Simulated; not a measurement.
**Hf⁺ in [Xe] 4f14 5d2 6s1: an all-electron calculation**

Aim: the levels, the sizes of the orbitals and the parts of the energy of the hafnium ion Hf+.

Program: a radial shooting solver on a logarithmic mesh, Libxc functionals. Level of theory: scalar-relativistic Kohn-Sham, PBEsol, spin-polarised, spherical densities, finite nucleus; open shells are filled with parallel spins first. These are calculated values, not measurements, unless marked.

**1. The atom as given**

- element: hafnium (Z = 72)
- charge: +1
- electrons: 71
- configuration: [Xe] 4f14 5d2 6s1
- nuclear rms radius: 5.347 fm

The outer shells:

Hf⁺
```
[Xe] core
4f [↑↓][↑↓][↑↓][↑↓][↑↓][↑↓][↑↓]
5d [↑ ][↑ ][  ][  ][  ]
6s [↑ ]
```

In the logs a row gives level, spin channel, occupation and eigenvalue; Etot, Ekin, Encl (electron-nucleus), Eh (Hartree) and Exc are energies, all in hartree; err is the last residual, it the number of iterations.

**2. The calculation**

Input:

```text
Z 72
configuration [Xe] 4f14 5d2 6s1 6p0 7s0 5f0 6d0
relativity scalar-relativistic
functional pbe_sol,pbe_sol
spin polarised
nucleus finite rms 5.347 fm
c 137.035999084
```

Command:

```sh
$ python run_ks.py task.json out
```

This one command runs every case of the session in turn.

The log of the run:

```text
1s      1   1.0000       -2397.80167323
2s      1   1.0000        -410.31402558
2p      1   3.0000        -360.44255101
3s      1   1.0000         -93.67560040
3p      1   3.0000         -78.77055219
3d      1   5.0000         -61.09599172
4s      1   1.0000         -19.05940445
4p      1   3.0000         -14.16721881
4d      1   5.0000          -7.83956810
4f      1   7.0000          -0.87233384
5s      1   1.0000          -2.72465531
5p      1   3.0000          -1.57620853
5d      1   2.0000          -0.36482892
6s      1   1.0000          -0.42988918
6p      1   0.0000          -0.24901403
7s      1   0.0000          -0.12000132
5f      1   0.0000          -0.03893938
6d      1   0.0000          -0.08242495
1s      2   1.0000       -2397.80133895
2s      2   1.0000        -410.31159467
2p      2   3.0000        -360.44059664
3s      2   1.0000         -93.67517405
3p      2   3.0000         -78.77004240
3d      2   5.0000         -61.09468894
4s      2   1.0000         -19.05788514
4p      2   3.0000         -14.16571273
4d      2   5.0000          -7.83750103
4f      2   7.0000          -0.86517459
5s      2   1.0000          -2.69855015
5p      2   3.0000          -1.53721983
5d      2   0.0000          -0.29430403
6s      2   0.0000          -0.34866977
6p      2   0.0000          -0.17473533
7s      2   0.0000          -0.08639881
5f      2   0.0000          -0.03160352
6d      2   0.0000          -0.05440612
Etot -15071.367147269064
Ekin 16506.58152622279
Encl -37163.040619202715
Eh 5887.977767602225
Exc -302.8858218913649
err 5.265832566936583e-09
it 16
```

It took 0.31 s on 1 thread of Arm Neoverse V2, shared host; peak memory 0.24 GiB.

Residual by iteration: 1.2e+01, 4.3e+00, 9.4e-01, 1.2e+00, 4.0e-01, 1.7e-01, 1.1e-01, 9.2e-03, 3.5e-04, 3.4e-04, 4.1e-06, 9.3e-06, 1.9e-07, 1.0e-07, 5.3e-09, 5.3e-09.

**3. Orbitals and density**

Sizes of the orbitals, from the radial functions (bohr):

| level | occupation | energy (eV) | <r> | outermost maximum (interpolated) | 90 % within | nodes |
| --- | --- | --- | --- | --- | --- | --- |
| 1s up | 1 | -65248 | 0.01900 | 0.0119 | 0.0345 | 0 |
| 1s down | 1 | -65247 | 0.01900 | 0.0119 | 0.0345 | 0 |
| 2s up | 1 | -11165.2 | 0.08040 | 0.0681 | 0.125 | 1 |
| 2s down | 1 | -11165.1 | 0.08040 | 0.0681 | 0.125 | 1 |
| 2p up | 3 | -9808.1 | 0.07174 | 0.0557 | 0.117 | 0 |
| 2p down | 3 | -9808.1 | 0.07174 | 0.0557 | 0.117 | 0 |
| 3s up | 1 | -2549.0 | 0.2088 | 0.192 | 0.306 | 2 |
| 3s down | 1 | -2549.0 | 0.2088 | 0.192 | 0.306 | 2 |
| 3p up | 3 | -2143.5 | 0.2086 | 0.190 | 0.312 | 1 |
| 3p down | 3 | -2143.4 | 0.2086 | 0.190 | 0.312 | 1 |
| 3d up | 5 | -1662.5 | 0.1890 | 0.155 | 0.294 | 0 |
| 3d down | 5 | -1662.5 | 0.1890 | 0.155 | 0.294 | 0 |
| 4s up | 1 | -518.63 | 0.4684 | 0.437 | 0.673 | 3 |
| 4s down | 1 | -518.59 | 0.4684 | 0.437 | 0.673 | 3 |
| 4p up | 3 | -385.51 | 0.4978 | 0.458 | 0.724 | 2 |
| 4p down | 3 | -385.47 | 0.4978 | 0.458 | 0.724 | 2 |
| 4d up | 5 | -213.33 | 0.5353 | 0.471 | 0.804 | 1 |
| 4d down | 5 | -213.27 | 0.5352 | 0.471 | 0.804 | 1 |
| 5s up | 1 | -74.142 | 1.138 | 1.02 | 1.64 | 4 |
| 5s down | 1 | -73.431 | 1.132 | 1.01 | 1.63 | 4 |
| 5p up | 3 | -42.891 | 1.348 | 1.16 | 1.98 | 3 |
| 5p down | 3 | -41.830 | 1.334 | 1.16 | 1.96 | 3 |
| 4f up | 7 | -23.737 | 0.6799 | 0.454 | 1.16 | 0 |
| 4f down | 7 | -23.543 | 0.6742 | 0.454 | 1.14 | 0 |
| 6s up | 1 | -11.698 | 3.132 | 2.76 | 4.54 | 5 |
| 5d up | 2 | -9.928 | 2.262 | 1.69 | 3.59 | 2 |
| 5d down | 0 | -8.008 | 2.217 | 1.64 | 3.53 | 2 |
| 6p up | 0 | -6.776 | 4.064 | 3.51 | 5.97 | 4 |

The radial density on a logarithmic grid:

| r (bohr) | 4πr²ρ (e/bohr) |
| --- | --- |
| 0.000949 | 6.270 |
| 0.00152 | 12.89 |
| 0.00242 | 24.93 |
| 0.00388 | 45.04 |
| 0.00622 | 71.72 |
| 0.00989 | 93.86 |
| 0.0159 | 95.74 |
| 0.0252 | 86.83 |
| 0.0404 | 110.8 |
| 0.0648 | 129.6 |
| 0.103 | 100.7 |
| 0.165 | 119.4 |
| 0.265 | 66.45 |
| 0.421 | 70.46 |
| 0.676 | 38.05 |
| 1.07 | 15.37 |
| 1.72 | 5.204 |
| 2.76 | 1.219 |
| 4.39 | 0.2415 |

Electron localisation function: r (bohr), ELF and a bar.

```
 0.000695  1.00 ##############################
  0.00111  1.00 ##############################
  0.00177  1.00 ##############################
  0.00284  1.00 ##############################
  0.00452  1.00 ##############################
  0.00724  0.99 ##############################
   0.0116  0.95 ############################
   0.0185  0.62 ###################
   0.0296  0.34 ##########
   0.0474  0.68 #####################
   0.0755  0.61 ##################
    0.121  0.41 ############
    0.192  0.72 ######################
    0.308  0.27 ########
    0.494  0.71 #####################
    0.786  0.36 ###########
     1.26  0.56 #################
     2.02  0.32 ##########
     3.21  0.40 ############
     5.15  0.18 #####
```

Radial Coulomb (F) and exchange (G) integrals, eV:

| integral | shells | value |
| --- | --- | --- |
| F0 | 5d, 5d | 10.949 |
| F2 | 5d, 5d | 5.487 |
| F4 | 5d, 5d | 3.543 |
| F0 | 5d, 6s | 8.811 |
| G2 | 5d, 6s | 2.979 |
| F0 | 5d, 4f | 14.476 |
| F2 | 5d, 4f | 3.031 |
| F4 | 5d, 4f | 1.397 |
| G1 | 5d, 4f | 1.329 |
| G3 | 5d, 4f | 1.060 |

X-ray form factor f at sin θ/λ (1/Å): 0.05: 70.06, 0.15: 64.38, 0.25: 57.38, 0.4: 47.60, 0.6: 37.42, 1: 24.48, 1.5: 16.96.

**4. Results**

| quantity | value |
| --- | --- |
| total energy | -15071.3671 hartree |
| exchange-correlation share of it | 2.01 % |
| −T/E | 1.0952 |
| highest occupied level | 5d up, -9.928 eV |
| most extended occupied level | 6s up, <r> = 3.13 bohr |
| radius at density 0.001 e/bohr³ | 4.39 bohr |
| maxima of the radial density | 4 |

What this shows: 6 principal shells are occupied and 4 maxima appear in the radial density; where shells overlap, one shows as a shoulder or not at all. −T/E is 1.095: with relativity the kinetic term as defined here no longer equals −E. This is not the tabulated ground configuration, so its levels and sizes aren't those of the ground state, and no measured value stands beside it.
